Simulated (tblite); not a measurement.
# GFN1-xTB run of GaSiH4F (SMILES [F][GaH][SiH3])

Aim: the vertical singlet–triplet gap of GaSiH4F at GFN1-xTB, from 2 runs. The job is set up through a Python script.

The calculation is run with tblite 0.8.0.

19 further runs of the same task are left out: 19 set aside as unsound or not needed.

## (1) Starting point

The species is GaSiH4F (7 atoms), meant as a singlet with charge 0. As SMILES, `[F][GaH][SiH3]`. The coordinates come from a PBE0-D4/def2-TZVP relaxation.

Bond lengths: F1–Ga2 1.766 Å, Ga2–Si3 2.406 Å, Ga2–H4 1.565 Å, Si3–H5 1.487 Å, Si3–H6 1.487 Å, Si3–H7 1.487 Å. Angles: F1–Ga2–Si3 112.7°, F1–Ga2–H4 112.3°, Si3–Ga2–H4 135.0°, Ga2–Si3–H5 109.4°, Ga2–Si3–H6 111.2°, Ga2–Si3–H7 109.6°, H5–Si3–H6 108.8°, H5–Si3–H7 108.9°, H6–Si3–H7 108.9°.

## (2) Energy and forces at GFN1-xTB

calc.py

```python
# GFN1-xTB energy and gradient
import json
import numpy as np
from tblite.interface import Calculator

symbols = ["F", "Ga", "Si", "H", "H", "H", "H"]
numbers = np.array([9, 31, 14, 1, 1, 1, 1])
positions = np.array([
    [0.231600, -2.152100, 1.342200],
    [0.019100, -0.400000, 1.279300],
    [-0.029700, 0.450800, -0.970800],
    [-0.096900, 0.235400, 2.704700],
    [-1.196100, -0.125700, -1.691600],
    [-0.144400, 1.933400, -0.983000],
    [1.216400, 0.058100, -1.680800],
]) / 0.5291772  # angstrom to bohr

calc = Calculator("GFN1-xTB", numbers, positions, charge=0, uhf=0)
calc.set("verbosity", 0)
calc.set("accuracy", 0.1)
calc.add("spin-polarization", 1.0)
wfn = calc.singlepoint()

print(f"Total energy: {wfn.get('energy') * 27.211386:.8f} eV")
eps = np.atleast_2d(wfn.get("orbital-energies")) * 27.211386
occ = np.atleast_2d(wfn.get("orbital-occupations"))
filled = occ.sum(axis=0) if eps.shape[0] == 1 else occ[0]
homo = np.nonzero(filled > 0.5)[0].max()
print("  MO   occupation   energy/eV")
for i in range(max(0, homo - 4), min(eps.shape[1], homo + 5)):
    print(f"{i + 1:4d} {filled[i]:10.4f} {eps[0, i]:12.4f}")
mu = wfn.get("dipole") * 2.541746
print(f"dipole: {np.linalg.norm(mu):.4f} D, components " + " ".join(f"{c:.4f}" for c in mu))
q = wfn.get("charges")
g = wfn.get("gradient")
print("atom     charge      dE/dx        dE/dy        dE/dz   (Eh/bohr)")
for i, s in enumerate(symbols):
    print(f"{s:<2}{i + 1:<3} {q[i]:9.4f} {g[i, 0]:12.7f} {g[i, 1]:12.7f} {g[i, 2]:12.7f}")
print(f"gradient norm {np.linalg.norm(g):.6f} Eh/bohr")
out = {k: np.asarray(wfn.get(k)).tolist() for k in ("energy", "gradient", "charges", "dipole", "orbital-energies", "orbital-occupations")}
out.update(symbols=symbols, positions=(positions * 0.529177210903).tolist())
json.dump(out, open("results.json", "w"))
```

Started as:

```
$ python calc.py
```

What it wrote:

```text
Total energy: -285.98518357 eV
  MO   occupation   energy/eV
   5     1.0000     -13.3849
   6     1.0000     -13.0833
   7     1.0000     -13.0023
   8     1.0000     -12.6755
   9     1.0000     -11.2490
  10     0.0000      -7.2480
  11     0.0000      -6.4357
  12     0.0000      -6.1792
  13     0.0000      -5.1293
dipole: 3.2128 D, components -0.3427 3.0734 -0.8713
atom     charge      dE/dx        dE/dy        dE/dz   (Eh/bohr)
F 1     -0.3866    0.0002889   -0.0019279   -0.0011395
Ga2      0.4301    0.0001935   -0.0030088    0.0038816
Si3      0.2503   -0.0002801    0.0048502   -0.0092580
H 4     -0.1108   -0.0002721    0.0032237   -0.0044475
H 5     -0.0577   -0.0059752   -0.0049543    0.0025001
H 6     -0.0686   -0.0004644    0.0057568    0.0058980
H 7     -0.0567    0.0065093   -0.0039397    0.0025653
gradient norm 0.019181 Eh/bohr
```

Run time: 0.24 s. Hardware: 1 thread of Intel Xeon at 2.70GHz, shared host.

## (3) The triplet

molecule.xyz

```xyz
7

F      0.231600    -2.152100     1.342200
Ga     0.019100    -0.400000     1.279300
Si    -0.029700     0.450800    -0.970800
H     -0.096900     0.235400     2.704700
H     -1.196100    -0.125700    -1.691600
H     -0.144400     1.933400    -0.983000
H      1.216400     0.058100    -1.680800
```

calc.py

```python
import json
import numpy as np
from tblite.interface import Calculator
from tblite.interface import symbols_to_numbers

symbols = list(map(str, np.loadtxt("molecule.xyz", skiprows=2, usecols=0, dtype=str, ndmin=1)))
numbers = np.array(symbols_to_numbers(symbols))
positions = np.loadtxt("molecule.xyz", skiprows=2, usecols=(1, 2, 3), ndmin=2) / 0.5291772

tb = Calculator("GFN1-xTB", numbers, positions, charge=0, uhf=2)
tb.set("accuracy", 0.1)
tb.add("spin-polarization", 1.0)
wfn = tb.singlepoint()

print(f"Energy: {wfn.get('energy') * 627.5095:.8f} kcal/mol")
eps = np.atleast_2d(wfn.get("orbital-energies")) * 27.211386
occ = np.atleast_2d(wfn.get("orbital-occupations"))
filled = occ.sum(axis=0) if eps.shape[0] == 1 else occ[0]
homo = np.nonzero(filled > 0.5)[0].max()
print("  MO   occupation   energy/eV")
for i in range(max(0, homo - 4), min(eps.shape[1], homo + 5)):
    print(f"{i + 1:4d} {filled[i]:10.4f} {eps[0, i]:12.4f}")
mu = wfn.get("dipole") * 2.541746
print(f"dipole: {np.linalg.norm(mu):.4f} D, components " + " ".join(f"{c:.4f}" for c in mu))
q = wfn.get("charges")
g = wfn.get("gradient")
print("atom     charge      dE/dx        dE/dy        dE/dz   (Eh/bohr)")
for i, s in enumerate(symbols):
    print(f"{s:<2}{i + 1:<3} {q[i]:9.4f} {g[i, 0]:12.7f} {g[i, 1]:12.7f} {g[i, 2]:12.7f}")
print(f"gradient norm {np.linalg.norm(g):.6f} Eh/bohr")
out = {k: np.asarray(wfn.get(k)).tolist() for k in ("energy", "gradient", "charges", "dipole", "orbital-energies", "orbital-occupations")}
out.update(symbols=symbols, positions=(positions * 0.529177210903).tolist())
json.dump(out, open("results.json", "w"))
```

Started as:

```
$ python calc.py
```

What it wrote:

```text
------------------------------------------------------------
  cycle        total energy    energy error   density error
------------------------------------------------------------
      1     -10.30439453702  -1.0341641E+01   3.2429941E-01
      2     -10.35886176810  -5.4467231E-02   1.8172148E-01
      3     -10.35538279857   3.4789695E-03   5.3670771E-02
      4     -10.35878948211  -3.4066835E-03   3.8472319E-02
      5     -10.36271039487  -3.9209128E-03   6.2635461E-03
      6     -10.36275138094  -4.0986067E-05   2.5772429E-03
      7     -10.36273974941   1.1631529E-05   2.5758155E-03
      8     -10.36275550646  -1.5757053E-05   8.7599240E-04
      9     -10.36275814079  -2.6343323E-06   1.0674154E-04
     10     -10.36275815639  -1.5597093E-08   8.7063723E-05
     11     -10.36275817759  -2.1201688E-08   1.9635136E-05
     12     -10.36275817830  -7.0533268E-10   3.0441244E-06
     13     -10.36275817829   6.9118045E-12   3.3546577E-06
     14     -10.36275817832  -3.1867842E-11   2.9366457E-07
------------------------------------------------------------

 total:                                   0.013 sec
Energy: -6502.72920310 kcal/mol
  MO   occupation   energy/eV
   6     1.0000     -13.0771
   7     1.0000     -13.0160
   8     1.0000     -12.9621
   9     1.0000     -11.3664
  10     1.0000      -6.8614
  11     0.0000      -6.0117
  12     0.0000      -5.8453
  13     0.0000      -4.5557
  14     0.0000      -4.0635
dipole: 2.1935 D, components -0.3461 2.1625 -0.1234
atom     charge      dE/dx        dE/dy        dE/dz   (Eh/bohr)
F 1     -0.3652    0.0004822   -0.0025345    0.0013083
Ga2      0.3397   -0.0002615   -0.0073602    0.0027915
Si3      0.2152    0.0001280   -0.0052352   -0.0221190
H 4     -0.0197   -0.0003419    0.0014883    0.0066609
H 5     -0.0564   -0.0037600    0.0018217    0.0083937
H 6     -0.0591   -0.0000600    0.0087157   -0.0039239
H 7     -0.0544    0.0038132    0.0031043    0.0068885
gradient norm 0.029744 Eh/bohr
```

Wall time 0.33 s (1 thread of Intel Xeon at 2.70GHz, shared host).

## (4) Outcome

Level: GFN1-xTB.

| quantity | value |
| --- | --- |
| singlet: total energy | -10.50976 Eh |
| singlet: dipole moment | 3.21 D |
| singlet: HOMO energy | -11.25 eV |
| singlet: LUMO energy | -7.25 eV |
| singlet: HOMO–LUMO gap | 4.00 eV |
| singlet: largest force on an atom | 0.538 eV/Å |
| triplet: total energy | -10.36276 Eh |
| triplet: dipole moment | 2.19 D |
| triplet: HOMO energy (as the program lists it) | -6.86 eV |
| triplet: LUMO energy (as the program lists it) | -6.01 eV |
| triplet: largest force on an atom | 1.169 eV/Å |
| vertical energy of the triplet above the singlet | 4.000 eV |

In words: At this shape the triplet lies 4.00 eV (386 kJ/mol) above the singlet. The largest force (singlet) is 0.54 eV/Å: the shape isn't a stationary point for this species at this level. Mulliken charges (singlet) run from -0.39 on F1 to +0.43 on Ga2. Mulliken charges (triplet) run from -0.37 on F1 to +0.34 on Ga2.
